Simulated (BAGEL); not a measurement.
# C3H3BCl+ (SMILES ClB[c+]1cc1): levels of theory compared

We compute a comparison of 3 runs (HF/STO-3G, HF/3-21G, HF/6-31G*) of C3H3BCl+. 

The results are computed with BAGEL 1.2.2.

5 further runs of the same task are left out: 4 that didn't finish, 1 set aside as unsound or not needed. Runs told in other sessions of the task aren't counted.

### 1 Starting point

C3H3BCl+ has 8 atoms, charge +1, and is taken as a singlet. As SMILES, `ClB[c+]1cc1`. The C4–H7 distance was set to 1.926 Å, away from the relaxed value. At this shape a bond of the SMILES string is far longer than usual.

Bond lengths: Cl1–B2 1.659 Å, B2–C3 1.574 Å, C3–C4 1.393 Å, C3–C5 1.393 Å, C4–C5 1.367 Å, B2–H6 1.169 Å, C5–H8 1.070 Å. Angles: Cl1–B2–C3 116.8°, B2–C3–C4 150.6°, B2–C3–C5 150.6°, C4–C3–C5 58.8°, C3–C4–C5 60.6°, C3–C5–C4 60.6°, Cl1–B2–H6 124.2°, C3–B2–H6 118.9°, C3–C5–H8 149.9°, C4–C5–H8 149.4°.

### 2 A single-point energy at HF/STO-3G (density fitting with qzvpp-jkfit) (run 1)

Input file input.json:

```json
{ "bagel" : [

{
  "title" : "molecule",
  "basis" : "sto-3g",
  "df_basis" : "qzvpp-jkfit",
  "angstrom" : true,
  "geometry" : [
    { "atom" : "Cl", "xyz" : [   -2.675230,    2.243052,    0.170316 ] },
    { "atom" : "B", "xyz" : [   -1.240420,    1.574652,    0.666736 ] },
    { "atom" : "C", "xyz" : [   -0.689070,    0.367092,   -0.178964 ] },
    { "atom" : "C", "xyz" : [    0.279870,   -0.604638,   -0.419644 ] },
    { "atom" : "C", "xyz" : [   -0.809920,   -0.526018,   -1.241674 ] },
    { "atom" : "H", "xyz" : [   -0.628040,    1.943692,    1.591906 ] },
    { "atom" : "H", "xyz" : [    1.942990,   -1.456520,    0.047050 ] },
    { "atom" : "H", "xyz" : [   -1.354440,   -0.890958,   -2.087684 ] }
  ]
},
{
  "title" : "hf",
  "charge" : 1
},
{
  "title" : "print",
  "file" : "orbitals.molden",
  "orbitals" : true
}

]}
```

Command:

```bash
BAGEL_NUM_THREADS=1 BAGEL input.json > input.out
```

Standard output:

```text
* using 1 threads per process

  ===============================================================
  ===============================================================

  *** Geometry ***

  { "atom" : "Cl", "xyz" : [     -5.055452,      4.238754,      0.321851 ] },
  { "atom" : "B", "xyz" : [     -2.344054,      2.975661,      1.259948 ] },
  { "atom" : "C", "xyz" : [     -1.302154,      0.693703,     -0.338193 ] },
  { "atom" : "C", "xyz" : [      0.528878,     -1.142600,     -0.793012 ] },
  { "atom" : "C", "xyz" : [     -1.530527,     -0.994030,     -2.346424 ] },
  { "atom" : "H", "xyz" : [     -1.186824,      3.673046,      3.008266 ] },
  { "atom" : "H", "xyz" : [      3.671719,     -2.752424,      0.088912 ] },
  { "atom" : "H", "xyz" : [     -2.559521,     -1.683667,     -3.945151 ] },

  Number of auxiliary basis functions:      482

  Since a DF basis is specified, we compute 2- and 3-index integrals:
    o Being stored without compression. Storage requirement is 0.004 GB

  Number of basis functions:       32
  Number of electrons      :       43

    * METHOD: MOLECULE                             0.28

  *** RHF ***

  === Nuclear Repulsion ===
   160.6997926520

      * DIIS with orbital gradients will be used.

  === RHF iteration (sto-3g) ===
      0       -592.28188789          0.01870078           0.03
      1       -592.42053489          0.00482235           0.03
      2       -592.43088354          0.00149693           0.03
      3       -592.43178802          0.00059264           0.03
      4       -592.43189542          0.00007122           0.03
      5       -592.43189819          0.00002778           0.03
      6       -592.43189845          0.00001305           0.03
      7       -592.43189854          0.00000460           0.03
      8       -592.43189855          0.00000133           0.03
      9       -592.43189855          0.00000023           0.03
     10       -592.43189855          0.00000009           0.03
     11       -592.43189855          0.00000005           0.03
     12       -592.43189855          0.00000001           0.03
     13       -592.43189855          0.00000000           0.03
    * SCF iteration converged.

    * Permanent dipole moment:
           (   -2.782049,     2.585719,     0.453457) a.u.

    * METHOD: HF                                   0.55

    * METHOD: PRINT                                0.00

  ===============================================================
```

It took 0.99 s on 1 thread of Arm Neoverse N1, shared host; peak memory 0.084 GiB.

### 3 The energy at HF/3-21G (density fitting with qzvpp-jkfit) (run 2)

Input file calc.json:

```json
{ "bagel": [

{
  "title": "molecule",
  "basis": "3-21g",
  "df_basis": "qzvpp-jkfit",
  "angstrom": true,
  "geometry": [
    { "atom": "Cl", "xyz": [      -2.675230,       2.243052,       0.170316 ] },
    { "atom": "B", "xyz": [      -1.240420,       1.574652,       0.666736 ] },
    { "atom": "C", "xyz": [      -0.689070,       0.367092,      -0.178964 ] },
    { "atom": "C", "xyz": [       0.279870,      -0.604638,      -0.419644 ] },
    { "atom": "C", "xyz": [      -0.809920,      -0.526018,      -1.241674 ] },
    { "atom": "H", "xyz": [      -0.628040,       1.943692,       1.591906 ] },
    { "atom": "H", "xyz": [       1.942990,      -1.456520,       0.047050 ] },
    { "atom": "H", "xyz": [      -1.354440,      -0.890958,      -2.087684 ] }
  ]
},

{ "title": "hf", "charge": 1 },

{ "title": "print", "file": "orbitals.molden", "orbitals": true }

]}
```

Command:

```bash
BAGEL_NUM_THREADS=1 BAGEL calc.json > calc.out
```

Standard output:

```text
* using 1 threads per process

  ===============================================================
  ===============================================================

  *** Geometry ***

  { "atom" : "Cl", "xyz" : [     -5.055452,      4.238754,      0.321851 ] },
  { "atom" : "B", "xyz" : [     -2.344054,      2.975661,      1.259948 ] },
  { "atom" : "C", "xyz" : [     -1.302154,      0.693703,     -0.338193 ] },
  { "atom" : "C", "xyz" : [      0.528878,     -1.142600,     -0.793012 ] },
  { "atom" : "C", "xyz" : [     -1.530527,     -0.994030,     -2.346424 ] },
  { "atom" : "H", "xyz" : [     -1.186824,      3.673046,      3.008266 ] },
  { "atom" : "H", "xyz" : [      3.671719,     -2.752424,      0.088912 ] },
  { "atom" : "H", "xyz" : [     -2.559521,     -1.683667,     -3.945151 ] },

  Number of auxiliary basis functions:      482

  Since a DF basis is specified, we compute 2- and 3-index integrals:
    o Being stored without compression. Storage requirement is 0.012 GB

  Number of basis functions:       55
  Number of electrons      :       43

    * METHOD: MOLECULE                             0.29

  *** RHF ***

  === Nuclear Repulsion ===
   160.6997926520

      * DIIS with orbital gradients will be used.

  === RHF iteration (3-21g) ===
      0       -595.96570523          0.01347269           0.06
      1       -596.03864239          0.00464143           0.06
      2       -596.04625753          0.00176295           0.06
      3       -596.04755953          0.00043126           0.06
      4       -596.04760881          0.00009984           0.06
      5       -596.04761375          0.00002175           0.06
      6       -596.04761401          0.00000838           0.06
      7       -596.04761404          0.00000366           0.06
      8       -596.04761405          0.00000128           0.06
      9       -596.04761405          0.00000059           0.06
     10       -596.04761405          0.00000027           0.06
     11       -596.04761405          0.00000009           0.06
     12       -596.04761405          0.00000003           0.06
     13       -596.04761405          0.00000002           0.06
     14       -596.04761405          0.00000001           0.06
    * SCF iteration converged.

    * Permanent dipole moment:
           (   -2.570305,     2.541088,     0.581375) a.u.

    * METHOD: HF                                   1.04

    * METHOD: PRINT                                0.01

  ===============================================================
```

Wall time 1.5 s (1 thread of Arm Neoverse N1, shared host); peak memory 0.087 GiB.

### 4 A single-point energy at HF/6-31G(d) (density fitting with qzvpp-jkfit, spherical functions) (run 3)

input.json, as its differences from that of step 2:

```diff
@@ -4,3 +4,3 @@
   "title" : "molecule",
-  "basis" : "sto-3g",
+  "basis" : "6-31gs.json",
   "df_basis" : "qzvpp-jkfit",
@@ -18,11 +18,4 @@
 },
-{
-  "title" : "hf",
-  "charge" : 1
-},
-{
-  "title" : "print",
-  "file" : "orbitals.molden",
-  "orbitals" : true
-}
+{ "title" : "hf", "charge" : 1 },
+{ "title" : "print", "file" : "orbitals.molden", "orbitals" : true }
```

The basis set 6-31G* is read from a file made from the Basis Set Exchange's data (not shown).

Command:

```bash
BAGEL_NUM_THREADS=1 BAGEL input.json > input.out
```

Standard output:

```text
* using 1 threads per process

  ===============================================================
  ===============================================================

  *** Geometry ***

  { "atom" : "Cl", "xyz" : [     -5.055452,      4.238754,      0.321851 ] },
  { "atom" : "B", "xyz" : [     -2.344054,      2.975661,      1.259948 ] },
  { "atom" : "C", "xyz" : [     -1.302154,      0.693703,     -0.338193 ] },
  { "atom" : "C", "xyz" : [      0.528878,     -1.142600,     -0.793012 ] },
  { "atom" : "C", "xyz" : [     -1.530527,     -0.994030,     -2.346424 ] },
  { "atom" : "H", "xyz" : [     -1.186824,      3.673046,      3.008266 ] },
  { "atom" : "H", "xyz" : [      3.671719,     -2.752424,      0.088912 ] },
  { "atom" : "H", "xyz" : [     -2.559521,     -1.683667,     -3.945151 ] },

  Number of auxiliary basis functions:      482

  Since a DF basis is specified, we compute 2- and 3-index integrals:
    o Being stored without compression. Storage requirement is 0.025 GB

  Number of basis functions:       80
  Number of electrons      :       43

    * METHOD: MOLECULE                             0.39

  *** RHF ***

  === Nuclear Repulsion ===
   160.6997926520

      * DIIS with orbital gradients will be used.

  === RHF iteration (6-31gs.json) ===
      0       -598.98016844          0.01024425           0.09
      1       -599.05313294          0.00309975           0.09
      2       -599.05994997          0.00112117           0.09
      3       -599.06086067          0.00020523           0.09
      4       -599.06089201          0.00008946           0.09
      5       -599.06089750          0.00001985           0.09
      6       -599.06089788          0.00000553           0.09
      7       -599.06089791          0.00000200           0.09
      8       -599.06089792          0.00000076           0.09
      9       -599.06089792          0.00000033           0.09
     10       -599.06089792          0.00000011           0.09
     11       -599.06089792          0.00000004           0.09
     12       -599.06089792          0.00000002           0.09
     13       -599.06089792          0.00000001           0.09
    * SCF iteration converged.

    * Permanent dipole moment:
           (   -2.269950,     2.323142,     0.599351) a.u.

    * METHOD: HF                                   1.49

    * METHOD: PRINT                                0.02

  ===============================================================
```

It took 2.1 s on 1 thread of Arm Neoverse N1, shared host; peak memory 0.11 GiB.

### 5 Overview of the runs

```
run                                                              level  energy (Eh)  HOMO energy (eV)  LUMO energy (eV)  HOMO–LUMO gap (eV)  wall time
  1                       HF/STO-3G (density fitting with qzvpp-jkfit)  -592.431899            -15.67             -3.11               12.56     0.99 s
  2                        HF/3-21G (density fitting with qzvpp-jkfit)  -596.047614            -16.86             -5.07               11.78      1.5 s
  3  HF/6-31G* (density fitting with qzvpp-jkfit, spherical functions)  -599.060898            -16.77             -5.06               11.71      2.1 s
```

### 6 Results

| quantity | value |
| --- | --- |
| run 3: total energy | -599.06090 Eh |
| run 3: HOMO energy | -16.77 eV |
| run 3: LUMO energy | -5.06 eV |
| run 3: HOMO–LUMO gap | 11.71 eV |

In words: The HOMO–LUMO gap runs from 11.71 eV (HF/6-31G*) to 12.56 eV (HF/STO-3G). In run 1 the basis is minimal, so the values are rough. All runs together took 4.6 s, the longest 2.1 s.
